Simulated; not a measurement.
# AcSe (CsCl type): a single-point run

Wanted: a converged single-point run for AcSe (CsCl type), and a check of what comes out. The structure is shown as the input types it.

Program: an electronic-structure code. Level of theory: DFT r2SCAN, scalar-relativistic, plane waves, PAW. These are calculated values, not measurements.

2 further runs of the same task are left out: 1 that didn't finish, 1 set aside as unsound or not needed.

## Step 1: Starting point

The structure is cubic, space group Pm-3m (No. 221). The conventional cell has a = 3.847 Å, b = 3.847 Å, c = 3.847 Å, α = 90.00°, β = 90.00°, γ = 90.00°. Around Ac (site symmetry m-3m) lie 8 Se at 3.33 Å. Around Se (site symmetry m-3m) lie 8 Ac at 3.33 Å.

As a file:

```xyz
2
Lattice="3.8475 0.0000 0.0000 0.0000 3.8475 0.0000 0.0000 0.0000 3.8475" Properties=species:S:1:pos:R:3 pbc="T T T"
Ac    0.0000    0.0000    0.0000
Se    1.9237    1.9237    1.9237
```

## Step 2: Input and run

Contents of input.yaml:

```yaml
crystal:
  lattice:
    - [3.8474623814, 0.0, 0.0]
    - [0.0, 3.8474623814, 0.0]
    - [0.0, 0.0, 3.8474623814]
  atoms:
    - { symbol: Ac, position: [0.0, 0.0, 0.0] }
    - { symbol: Se, position: [0.5, 0.5, 0.5] }
basis:
  ecutwfc: 600
  ecutrho_ratio: 1
kpoints:
  mp_grid: { grid: [10, 10, 10] }
hamiltonian:
  xc: r2scan
scf:
  occupations: { method: gaussian, width: 0.05 }
  max_iter: 60
output:
  forces: true
  stress: true
```

Run with:

```bash
$ dft run input.yaml --threads 2 --pin off --max-ram 3072MiB --backend cpu --events-out ev --progress --plain --runs-dir out
```

What happens when this is run?

The run converged and reported no error, with warnings (cutoff below recommended). Its log warns: «basis.ecutrho_ratio = 1 (ecutrho = 600 eV) is below the records' recommended 2950 eV»

Look at the input: basis.ecutrho_ratio is 1. The grid or cutoff for the density and potential is too coarse for the wavefunction basis: a density holds Fourier components up to twice the waves' wavevector.

The test: set basis.ecutrho_ratio to 5.

Run times: of two timed runs behind this (inputs of 2 atoms), the shorter took 8.5 s of wall time and the longer 9.2 s, on 2 threads of Arm Neoverse V1. For example: r2SCAN single point, 8.5 s. The hosts were shared with other jobs. The program was a development build.
